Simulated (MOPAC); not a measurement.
**AM1 run of MgSiH4SO (SMILES [SiH3][O][Mg][SH])**

Aim: the vertical ionisation energy of MgSiH4SO at AM1, from 2 runs. 

The results are computed with MOPAC 23.2.5.

2 further runs of the same task are left out: 1 that didn't finish, 1 set aside as unsound or not needed.

**1. The molecule**

MgSiH4SO: 8 atoms, total charge 0, spin state singlet. As SMILES, `[SiH3][O][Mg][SH]`. The shape was relaxed beforehand at AM1.

Bond lengths: Si1–O2 1.715 Å, O2–Mg3 1.642 Å, Mg3–S4 2.234 Å, Si1–H5 1.457 Å, Si1–H6 1.457 Å, Si1–H7 1.457 Å, S4–H8 1.336 Å. Angles: Si1–O2–Mg3 179.5°, O2–Mg3–S4 175.3°, O2–Si1–H5 110.1°, O2–Si1–H6 110.1°, O2–Si1–H7 110.2°, Mg3–S4–H8 90.4°, H5–Si1–H6 108.7°, H5–Si1–H7 108.9°, H6–Si1–H7 108.9°.

**2. The harmonic vibrations at AM1**

Input file run.mop:

```
FORCE THERMO(298,398,100) AM1 AUX(PRECISION=9) THREADS=1
job H4MgOSSi

Si     0.231888 +1     1.739660 +1    -0.524464 +1
O      0.186463 +1     0.116425 +1     0.026988 +1
Mg     0.155730 +1    -1.435999 +1     0.559749 +1
S     -0.057159 +1    -3.560872 +1     1.215377 +1
H      0.000900 +1     1.785600 +1    -1.962362 +1
H     -0.800967 +1     2.523077 +1     0.140719 +1
H      1.531099 +1     2.332650 +1    -0.236763 +1
H     -1.289800 +1    -3.605266 +1     0.702042 +1
```

Launch:

```sh
$ mopac run.mop
```

run.out:

```text
MOPAC v23.2.5
AM1 CALCULATION RESULTS

 *  AM1        - The AM1 Hamiltonian to be used
 *  FORCE      - FORCE CALCULATION SPECIFIED
 *  THREADS=1  - MULTI-THREADING NOT USED
 *  AUX        - OUTPUT AUXILIARY INFORMATION
 *  THERMO     - THERMODYNAMIC QUANTITIES TO BE CALCULATED
FORCE THERMO(298,398,100) AM1 AUX(PRECISION=9) THREADS=1
 job H4MgOSSi

   ATOM   CHEMICAL          X               Y               Z
  NUMBER   SYMBOL      (ANGSTROMS)     (ANGSTROMS)     (ANGSTROMS)

     1      Si          0.23188800  *   1.73966000  *  -0.52446400  *
     2       O          0.18646300  *   0.11642500  *   0.02698800  *
     3      Mg          0.15573000  *  -1.43599900  *   0.55974900  *
[... 4 lines of this table left out ...]
     8       H         -1.28980000  *  -3.60526600  *   0.70204200  *

          CARTESIAN COORDINATES

    NO.       ATOM           X           Y           Z

     1        Si          0.2319      1.7397     -0.5245
     2         O          0.1865      0.1164      0.0270
     3        Mg          0.1557     -1.4360      0.5597
[... 4 lines of this table left out ...]
     8         H         -1.2898     -3.6053      0.7020

           Empirical Formula: H4 O Si Mg S  =     8 atoms

      MOLECULAR POINT GROUP   :   Cs

      RHF CALCULATION, NO. OF DOUBLY OCCUPIED LEVELS = 11

          HEAT OF FORMATION =     -94.588252 KCALS/MOLE

          CARTESIAN COORDINATE DERIVATIVES

   NUMBER  ATOM         X            Y            Z

     1      Si      0.006431     0.003341    -0.002937
     2       O     -0.006976     0.014356    -0.006941
     3      Mg      0.003753    -0.007500     0.001580
[... 4 lines of this table left out ...]
     8       H     -0.000553    -0.006501     0.000230

 DIPOLE           X         Y         Z       TOTAL
 POINT-CHG.    -0.824    -0.272    -0.001     0.868
 HYBRID        -1.563    -0.718    -0.004     1.720
 SUM           -2.387    -0.990    -0.005     2.584

          GRADIENT NORM =   0.03650

          MOLECULAR WEIGHT =  104.48

          ROTATIONAL CONSTANTS IN CM(-1)

          A =    2.18739524   B =    0.03129121   C =    0.03117244

           PRINCIPAL MOMENTS OF INERTIA IN UNITS OF 10**(-40)*GRAM-CM**2

          A =       12.7973   B =      894.5884   C =      897.9969

          ORIENTATION OF MOLECULE IN FORCE CALCULATION

    NO.       ATOM         X         Y         Z

     1         Si      -2.7954    0.0580    0.0005
     2          O      -1.0805    0.0580    0.0005
     3         Mg       0.5611    0.0717    0.0005
[... 4 lines of this table left out ...]
     8          H       2.6984   -1.4274   -0.0084

    FIRST DERIVATIVES WILL BE USED IN THE CALCULATION OF SECOND DERIVATIVES

          ESTIMATED TIME TO COMPLETE CALCULATION =        0.00 SECONDS

    FOR POINT-GROUP Cs   THERE ARE   2 UNIQUE SYMMETRY FUNCTIONS.

 STEP:   1 TIME =     0.00 SECS, INTEGRAL =      0.00 TIME LEFT: 172800.00
 STEP:   2 TIME =     0.00 SECS, INTEGRAL =      0.00 TIME LEFT: 172800.00
 STEP:   3 TIME =     0.00 SECS, INTEGRAL =      0.00 TIME LEFT: 172800.00
 STEP:   4 TIME =     0.01 SECS, INTEGRAL =      0.01 TIME LEFT: 172799.99
 STEP:   5 TIME =     0.00 SECS, INTEGRAL =      0.01 TIME LEFT: 172799.99
 STEP:   6 TIME =     0.00 SECS, INTEGRAL =      0.01 TIME LEFT: 172799.99
 STEP:   7 TIME =     0.00 SECS, INTEGRAL =      0.01 TIME LEFT: 172799.99
 STEP:   8 TIME =     0.00 SECS, INTEGRAL =      0.01 TIME LEFT: 172799.99
 STEP:   9 TIME =     0.00 SECS, INTEGRAL =      0.01 TIME LEFT: 172799.99
 STEP:  10 TIME =     0.01 SECS, INTEGRAL =      0.02 TIME LEFT: 172799.98
 STEP:  11 TIME =     0.00 SECS, INTEGRAL =      0.02 TIME LEFT: 172799.98
 STEP:  12 TIME =     0.00 SECS, INTEGRAL =      0.02 TIME LEFT: 172799.98
 STEP:  13 TIME =     0.01 SECS, INTEGRAL =      0.02 TIME LEFT: 172799.98
 STEP:  14 TIME =     0.00 SECS, INTEGRAL =      0.02 TIME LEFT: 172799.98
 STEP:  15 TIME =     0.00 SECS, INTEGRAL =      0.02 TIME LEFT: 172799.98
 STEP:  16                       INTEGRAL =      0.02 TIME LEFT: 172799.98
 STEP:  17                       INTEGRAL =      0.02 TIME LEFT: 172799.98
 STEP:  18                       INTEGRAL =      0.02 TIME LEFT: 172799.98
 STEP:  19 TIME =     0.00 SECS, INTEGRAL =      0.02 TIME LEFT: 172799.98
 STEP:  20 TIME =     0.01 SECS, INTEGRAL =      0.03 TIME LEFT: 172799.97
 STEP:  21 TIME =     0.00 SECS, INTEGRAL =      0.03 TIME LEFT: 172799.97
 STEP:  22 TIME =     0.00 SECS, INTEGRAL =      0.03 TIME LEFT: 172799.97
 STEP:  23 TIME =     0.01 SECS, INTEGRAL =      0.04 TIME LEFT: 172799.96
 STEP:  24 TIME =     0.00 SECS, INTEGRAL =      0.04 TIME LEFT: 172799.96

(To convert to Hartree/Bohr^2, multiply by (10^(-21) x N x a0^2)/(4.184 x 627.51) =  0.0642)

           FORCE MATRIX IN MILLIDYNES/ANGSTROM

                 Si  1       O  2      Mg  3       S  4       H  5       H  6
 ------------------------------------------------------------------------------
    Si    1   9.062294
     O    2   4.565497   7.524201
    Mg    3   0.591687   2.349012   4.198600
     S    4   0.063325   0.164000   1.336872   2.884638
     H    5   2.704085   0.245343   0.023979   0.008070   2.931247
     H    6   2.704604   0.244215   0.023874   0.008138   0.182264   2.931247
     H    7   2.706876   0.245367   0.024867   0.008353   0.182354   0.181957
     H    8   0.010526   0.032857   0.215741   2.338230   0.001471   0.001385

                  H  7       H  8
 ------------------------------
     H    7   2.932523
     H    8   0.001336   2.398823

          HEAT OF FORMATION =     -94.588252 KCALS/MOLE

          ZERO POINT ENERGY      21.875 KCAL/MOL

         NOTE: SYSTEM IS NOT A GROUND STATE, THEREFORE ZERO POINT
         ENERGY IS NOT MEANINGFULL. ZERO POINT ENERGY PRINTED
         DOES NOT INCLUDE THE  2 IMAGINARY FREQUENCIES

           NORMAL COORDINATE ANALYSIS (Total motion = 1 Angstrom)

   Root No.       1         2         3         4         5         6         7         8

                 1 A"      1 A'      2 A"      2 A'      3 A"      3 A'      4 A'      5 A'

                -127.9     -56.7      69.8     162.5     177.6     287.8     568.6     576.1

           1    0.0000    0.0071   -0.0000    0.0073   -0.0000   -0.1217   -0.0240   -0.0394
[... 22 lines of this table left out ...]
          24    0.4430   -0.0012    0.2522   -0.0002   -0.1262   -0.0003   -0.0003   -0.0001

   Root No.       9        10        11        12        13        14        15        16

                 4 A"      6 A'      7 A'      5 A"      8 A'      9 A'     10 A'     11 A'

                 590.2     602.2     799.6     804.5     848.5    1019.2    2036.5    2247.9

           1   -0.0000   -0.0251   -0.0095   -0.0001   -0.0337   -0.1584    0.0002    0.0047
[... 22 lines of this table left out ...]
          24    0.0215   -0.0004    0.0011    0.0185    0.0032    0.0004    0.0056    0.0036

   Root No.      17        18

                 6 A"     12 A'

                2253.2    2257.5

           1    0.0005   -0.0113
[... 22 lines of this table left out ...]
          24    0.0023   -0.0087

           MASS-WEIGHTED COORDINATE ANALYSIS (NORMAL COORDINATES)

   Root No.       1         2         3         4         5         6         7         8

                 1 A"      1 A'      2 A"      2 A'      3 A"      3 A'      4 A'      5 A'

                -127.9     -56.7      69.8     162.5     177.6     287.8     568.6     576.1

           1    0.0001    0.0435   -0.0000    0.0367   -0.0000   -0.5055   -0.2041   -0.3132
[... 22 lines of this table left out ...]
          24    0.7997   -0.0014    0.2955   -0.0002   -0.1133   -0.0002   -0.0005   -0.0001

   Root No.       9        10        11        12        13        14        15        16

                 4 A"      6 A'      7 A'      5 A"      8 A'      9 A'     10 A'     11 A'

                 590.2     602.2     799.6     804.5     848.5    1019.2    2036.5    2247.9

           1   -0.0002   -0.1785   -0.0885   -0.0007   -0.3070   -0.4331    0.0008    0.0343
[... 22 lines of this table left out ...]
          24    0.0344   -0.0005    0.0019    0.0314    0.0056    0.0002    0.0057    0.0049

   Root No.      17        18

                 6 A"     12 A'

                2253.2    2257.5

           1    0.0042   -0.0993
[... 22 lines of this table left out ...]
          24    0.0034   -0.0146

          DESCRIPTION OF VIBRATIONS

 VIBRATION          1    1A"         ATOM PAIR     ENERGY CONTRIBUTION    RADIAL
 FREQUENCY          -127.88         Si1 -- H 7         +32.1% (-99.9%)      0.1%
 TRANSITION DIPOLE   0.3564         Si1 -- H 6         +28.5% (-99.9%)      6.2%
 TRAVEL (Ang.)       0.9800         Si1 -- H 5         +28.5% (-99.9%)      3.1%
 REDUCED MASS        0.5490         Si1 -- O 2          +3.5% (-49.0%)      0.0%
 EFFECTIVE MASS      3.5105
 FORCE CONSTANT     -0.0053

 VIBRATION          2    1A'         ATOM PAIR     ENERGY CONTRIBUTION    RADIAL
 FREQUENCY           -56.75         Si1 -- O 2         +24.9% (-99.9%)      0.0%
 TRANSITION DIPOLE   0.4920         Si1 -- Mg3         +16.3% (-99.9%)      0.0%
 TRAVEL (Ang.)       0.5261         Si1 -- H 7         +14.2% (-99.9%)     82.5%
 REDUCED MASS        4.2925         Si1 -- H 6         +14.2% (-99.9%)     33.9%
 EFFECTIVE MASS    405.4088         Si1 -- H 5         +14.1% (-99.9%)     41.4%
 FORCE CONSTANT     -0.0081         Mg3 -- S 4         +11.3% (-99.9%)      0.1%

 VIBRATION          3    2A"         ATOM PAIR     ENERGY CONTRIBUTION    RADIAL
 FREQUENCY            69.82         Si1 -- O 2         +28.1% (337.0%)      0.0%
 TRANSITION DIPOLE   0.8092         Si1 -- Mg3         +18.1% (270.7%)      0.0%
 TRAVEL (Ang.)       0.4768         Si1 -- H 7         +16.1% (255.3%)      0.1%
 REDUCED MASS        4.2482         Si1 -- H 5         +15.2% (248.0%)     75.5%
 EFFECTIVE MASS    174.2132         Si1 -- H 6         +15.2% (248.0%)     80.9%
 FORCE CONSTANT      0.0122

 VIBRATION          4    2A'         ATOM PAIR     ENERGY CONTRIBUTION    RADIAL
 FREQUENCY           162.46         O 2 -- Mg3         +34.5% (128.1%)      0.0%
 TRANSITION DIPOLE   1.4155         Si1 -- O 2         +16.0% ( 87.1%)      0.0%
 TRAVEL (Ang.)       0.2310         Mg3 -- S 4         +13.2% ( 79.2%)      0.1%
 REDUCED MASS        7.7801         Si1 -- H 7         +13.0% ( 78.4%)      0.1%
 EFFECTIVE MASS     32.0505
 FORCE CONSTANT      0.1210

 VIBRATION          5    3A"         ATOM PAIR     ENERGY CONTRIBUTION    RADIAL
 FREQUENCY           177.55         O 2 -- Mg3         +36.6% (113.4%)      0.0%
 TRANSITION DIPOLE   1.7361         Si1 -- O 2         +22.6% ( 89.1%)      0.0%
 TRAVEL (Ang.)       0.2237         Si1 -- H 5         +13.2% ( 68.0%)      5.8%
 REDUCED MASS        7.5901         Si1 -- H 6         +13.1% ( 67.9%)      5.5%
 EFFECTIVE MASS     23.9608
 FORCE CONSTANT      0.1410

 VIBRATION          6    3A'         ATOM PAIR     ENERGY CONTRIBUTION    RADIAL
 FREQUENCY           287.78         Si1 -- Mg3         +16.5% (111.1%)     90.7%
 TRANSITION DIPOLE   0.4538         Si1 -- H 7         +15.7% (108.2%)      8.4%
 TRAVEL (Ang.)       0.1339         Si1 -- H 5         +15.4% (107.1%)     14.8%
 REDUCED MASS       13.0749         Si1 -- H 6         +15.4% (107.1%)     14.4%
 EFFECTIVE MASS     36.6121         Si1 -- O 2         +10.3% ( 87.7%)     96.5%
 FORCE CONSTANT      0.6380         O 2 -- Mg3         +10.1% ( 86.7%)     84.0%

 VIBRATION          7    4A'         ATOM PAIR     ENERGY CONTRIBUTION    RADIAL
 FREQUENCY           568.61         Si1 -- H 7         +20.7% ( 64.7%)      7.1%
 TRANSITION DIPOLE   1.3593         Si1 -- Mg3         +17.4% ( 59.3%)     87.5%
 TRAVEL (Ang.)       0.2472         Si1 -- H 5         +15.6% ( 56.3%)     11.4%
 REDUCED MASS        1.9401         Si1 -- H 6         +15.6% ( 56.3%)      7.6%
 EFFECTIVE MASS     11.6375         Mg3 -- S 4         +12.1% ( 49.5%)    100.0%
 FORCE CONSTANT      0.3696         O 2 -- Mg3         +10.5% ( 46.2%)     67.5%

 VIBRATION          8    5A'         ATOM PAIR     ENERGY CONTRIBUTION    RADIAL
 FREQUENCY           576.14         Si1 -- Mg3         +21.8% ( 70.1%)     91.4%
 TRANSITION DIPOLE   0.9044         O 2 -- Mg3         +14.6% ( 57.3%)     99.3%
 TRAVEL (Ang.)       0.1806         Mg3 -- S 4         +14.5% ( 57.1%)     97.1%
 REDUCED MASS        3.5868         Si1 -- H 7         +13.6% ( 55.2%)     65.6%
 EFFECTIVE MASS     13.7233         S 4 -- H 8         +11.4% ( 50.8%)      3.9%
 FORCE CONSTANT      0.7015

 VIBRATION          9    4A"         ATOM PAIR     ENERGY CONTRIBUTION    RADIAL
 FREQUENCY           590.17         Si1 -- H 5         +39.2% ( 77.0%)      7.3%
 TRANSITION DIPOLE   0.8976         Si1 -- H 6         +39.1% ( 76.9%)      8.5%
 TRAVEL (Ang.)       0.4015         Si1 -- H 7          +9.1% ( 37.1%)      0.1%
 REDUCED MASS        0.7088         Si1 -- O 2          +6.7% ( 31.9%)      0.0%
 EFFECTIVE MASS      4.0563
 FORCE CONSTANT      0.1455

 VIBRATION         10    6A'         ATOM PAIR     ENERGY CONTRIBUTION    RADIAL
 FREQUENCY           602.22         S 4 -- H 8         +50.6% ( 83.7%)      1.0%
 TRANSITION DIPOLE   0.8091         Mg3 -- S 4         +13.2% ( 42.7%)     86.0%
 TRAVEL (Ang.)       0.2921         Si1 -- Mg3         +12.2% ( 41.0%)     99.4%
 REDUCED MASS        1.3122         O 2 -- Mg3          +8.5% ( 34.3%)     73.6%
 EFFECTIVE MASS      7.5760
 FORCE CONSTANT      0.2804

 VIBRATION         11    7A'         ATOM PAIR     ENERGY CONTRIBUTION    RADIAL
 FREQUENCY           799.56         Si1 -- H 7         +35.2% ( 48.0%)      5.3%
 TRANSITION DIPOLE   0.6231         Si1 -- H 5         +31.2% ( 45.2%)      0.5%
 TRAVEL (Ang.)       0.5015         Si1 -- H 6         +30.0% ( 44.3%)      0.0%
 REDUCED MASS        0.3354         Si1 -- Mg3          +1.8% ( 11.0%)     50.7%
 EFFECTIVE MASS      1.4477
 FORCE CONSTANT      0.1263

 VIBRATION         12    5A"         ATOM PAIR     ENERGY CONTRIBUTION    RADIAL
 FREQUENCY           804.53         Si1 -- H 7         +64.2% ( 65.5%)      0.1%
 TRANSITION DIPOLE   0.7692         Si1 -- H 6         +16.2% ( 32.9%)     10.0%
 TRAVEL (Ang.)       0.4260         Si1 -- H 5         +15.3% ( 32.0%)      6.9%
 REDUCED MASS        0.4619         Si1 -- O 2          +2.2% ( 12.0%)      0.0%
 EFFECTIVE MASS      1.6095
 FORCE CONSTANT      0.1762

 VIBRATION         13    8A'         ATOM PAIR     ENERGY CONTRIBUTION    RADIAL
 FREQUENCY           848.52         Si1 -- H 6         +31.9% ( 54.8%)      1.7%
 TRANSITION DIPOLE   1.4045         Si1 -- H 5         +31.5% ( 54.4%)      2.1%
 TRAVEL (Ang.)       0.3827         Si1 -- H 7         +24.8% ( 48.3%)      0.4%
 REDUCED MASS        0.5426         Si1 -- Mg3          +6.3% ( 24.2%)     98.4%
 EFFECTIVE MASS      2.8601
 FORCE CONSTANT      0.2302

 VIBRATION         14    9A'         ATOM PAIR     ENERGY CONTRIBUTION    RADIAL
 FREQUENCY          1019.17         Si1 -- O 2         +48.8% ( 95.7%)    100.0%
 TRANSITION DIPOLE   7.2905         O 2 -- Mg3         +35.4% ( 81.6%)    100.0%
 TRAVEL (Ang.)       0.0805         Si1 -- Mg3          +4.2% ( 28.1%)    100.0%
 REDUCED MASS       10.2112         Si1 -- H 5          +3.6% ( 26.0%)     10.4%
 EFFECTIVE MASS     18.4189
 FORCE CONSTANT      6.2491

 VIBRATION         15   10A'         ATOM PAIR     ENERGY CONTRIBUTION    RADIAL
 FREQUENCY          2036.53         S 4 -- H 8         +99.9% (100.0%)     99.9%
 TRANSITION DIPOLE   0.6827
 TRAVEL (Ang.)       0.1841
 REDUCED MASS        0.9769
 EFFECTIVE MASS      1.3002
 FORCE CONSTANT      2.3871

 VIBRATION         16   11A'         ATOM PAIR     ENERGY CONTRIBUTION    RADIAL
 FREQUENCY          2247.91         Si1 -- H 7         +90.8% ( 95.9%)     99.8%
 TRANSITION DIPOLE   0.3953         Si1 -- H 5          +4.8% ( 22.0%)     80.6%
 TRAVEL (Ang.)       0.1900         Si1 -- H 6          +4.1% ( 20.3%)     69.5%
 REDUCED MASS        0.8306         Si1 -- Mg3          +0.2% (  4.5%)      3.1%
 EFFECTIVE MASS      1.3667
 FORCE CONSTANT      2.4728

 VIBRATION         17    6A"         ATOM PAIR     ENERGY CONTRIBUTION    RADIAL
 FREQUENCY          2253.20         Si1 -- H 6         +54.3% ( 74.3%)     99.4%
 TRANSITION DIPOLE   0.4193         Si1 -- H 5         +45.1% ( 67.7%)     97.4%
 TRAVEL (Ang.)       0.2416         Si1 -- Mg3          +0.2% (  4.5%)      0.0%
 REDUCED MASS        0.5126         Si1 -- O 2          +0.2% (  4.5%)      0.0%
 EFFECTIVE MASS      1.3882
 FORCE CONSTANT      1.5333

 VIBRATION         18   12A'         ATOM PAIR     ENERGY CONTRIBUTION    RADIAL
 FREQUENCY          2257.46         Si1 -- H 5         +50.3% ( 70.3%)     99.0%
 TRANSITION DIPOLE   0.3358         Si1 -- H 6         +41.4% ( 63.8%)     97.9%
 TRAVEL (Ang.)       0.2649         Si1 -- H 7          +8.1% ( 28.1%)     86.2%
 REDUCED MASS        0.4256         Si1 -- Mg3          +0.1% (  3.2%)     69.9%
 EFFECTIVE MASS      1.1481
 FORCE CONSTANT      1.2778

      SYMMETRY NUMBER FOR POINT-GROUP Cs  =  1

          SYSTEM IS A GROUND STATE

 job H4MgOSSi

          MOLECULE IS NOT LINEAR

          THERE ARE 18 GENUINE VIBRATIONS IN THIS SYSTEM
          THIS THERMODYNAMICS CALCULATION IS LIMITED TO
          MOLECULES WHICH HAVE NO INTERNAL ROTATIONS

                    CALCULATED THERMODYNAMIC PROPERTIES
                                          *
   TEMP. (K)   PARTITION FUNCTION   H.O.F.    ENTHALPY  HEAT CAPACITY ENTROPY
                                   KCAL/MOL   CAL/MOLE    CAL/K/MOL  CAL/K/MOL

 298.00  VIB.     0.1841D+03                  3062.1464    17.8290    20.6401
         ROT.     0.1144D+06                   888.2803     2.9808    26.1263
         INT.     0.2106D+08                  3950.4267    20.8098    46.7664
[... 13 lines of this table left out ...]
         TOT.                      -91.841    8178.4987    28.9920    94.5409

   *: NOTE: HEATS OF FORMATION ARE RELATIVE TO THE
            ELEMENTS IN THEIR STANDARD STATE AT 298K
              (=  Standard Enthalpy of Formation).

            Hvib:  Zero-point energy is not included.
                   frequencies of less than zero cm-1 are not included.
            Hrot = (3/2)RT
            Htra = (3/2)RT + pV = (5/2)RT

            Heat capacity is Cp, not Cv

           FORCE CONSTANT IN CARTESIAN COORDINATES (Millidynes/A)

    ATOM   CHEMICAL       X               Y               Z
   NUMBER   SYMBOL  FORCE CONSTANT  FORCE CONSTANT  FORCE CONSTANT

      1      Si        6.667310        4.345963        4.332000
      2       O        7.500085        0.441816        0.435520
      3      Mg        4.180044        0.310975        0.194847
[... 4 lines of this table left out ...]
      8       H        0.197019        2.389808        0.002694

 *                    *
 * JOB ENDED NORMALLY *
 *                    *

 TOTAL JOB TIME:             0.06 SECONDS

 == MOPAC DONE ==
```

Wall time 0.08 s (1 thread of Arm Neoverse V1, shared host).

[end of part 1 of 2]
